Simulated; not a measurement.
Runs of the program on Ta3AsAu2O13. The typed cell holds 19 atoms: a = 5.402 Å, b = 5.959 Å, c = 8.675 Å, α = 100.05°, β = 94.76°, γ = 109.79°. The cell was built by a generator and needn't be a form met in nature.

```csv
task,level,cell,k mesh,target pressure (GPa),points for each segment of the path,gap on the mesh (eV),pressure (GPa),relaxed volume (Å³/atom),largest force (eV/Å)
relaxation of cell and atoms,PBE,relaxed to 20 GPa,4 × 4 × 3,20,-,(b),20.0,-,0.01
band structure,revPBE,as given,6 × 5 × 3,-,10,0.54,2.9,-,(a)
relaxation of cell and atoms,revPBE,relaxed,4 × 4 × 3,-,-,0.58,0.0,(c),0.01
relaxation of cell and atoms,PBE+D3(BJ),relaxed,4 × 4 × 3,-,-,0.48,0.0,13.03,0.01
```

Alike in all rows: potentials or basis built-in PAW; no spin polarisation; cutoff (eV) 420; smearing fermi-dirac 0.05 eV.

Problem. Estimate the missing entries.

Solution. (a) 0.14; (b) 0.92; (c) 13.82.

Caveats: spin-orbit coupling is left out, which moves the levels of the heavy elements; odd divisions of the mesh miss points on the zone boundary, where band edges often lie, so the gap on the mesh can be too wide (some runs); the plane-wave basis is chosen anew once the cell has moved, so the energies of steps on either side of that aren't comparable (some runs); the PAW data sets come from PBE, with cores solved anew for the run's functional, which leaves a small shift of forces and pressure (some runs); the volume moved by over 15 % (some runs).

A k mesh can miss the band edges, and the runs leave out spin-orbit coupling on As, Au, Ta.

Wall times with 19 atoms in the input: revPBE band structure, 55 s; PBE+D3(BJ) cell relaxation, 3 min; revPBE cell relaxation, 3.3 min; PBE cell relaxation, 6.8 min. They ran on 8 threads of Arm Neoverse V2. Launch command: `dft run input.yaml --threads 8 --pin off --max-ram 20480MiB --backend cpu --events-out ev --progress --plain --runs-dir out`. Each time covers all that its run computed. The hosts were shared, so the times are rough. The program was a development build.
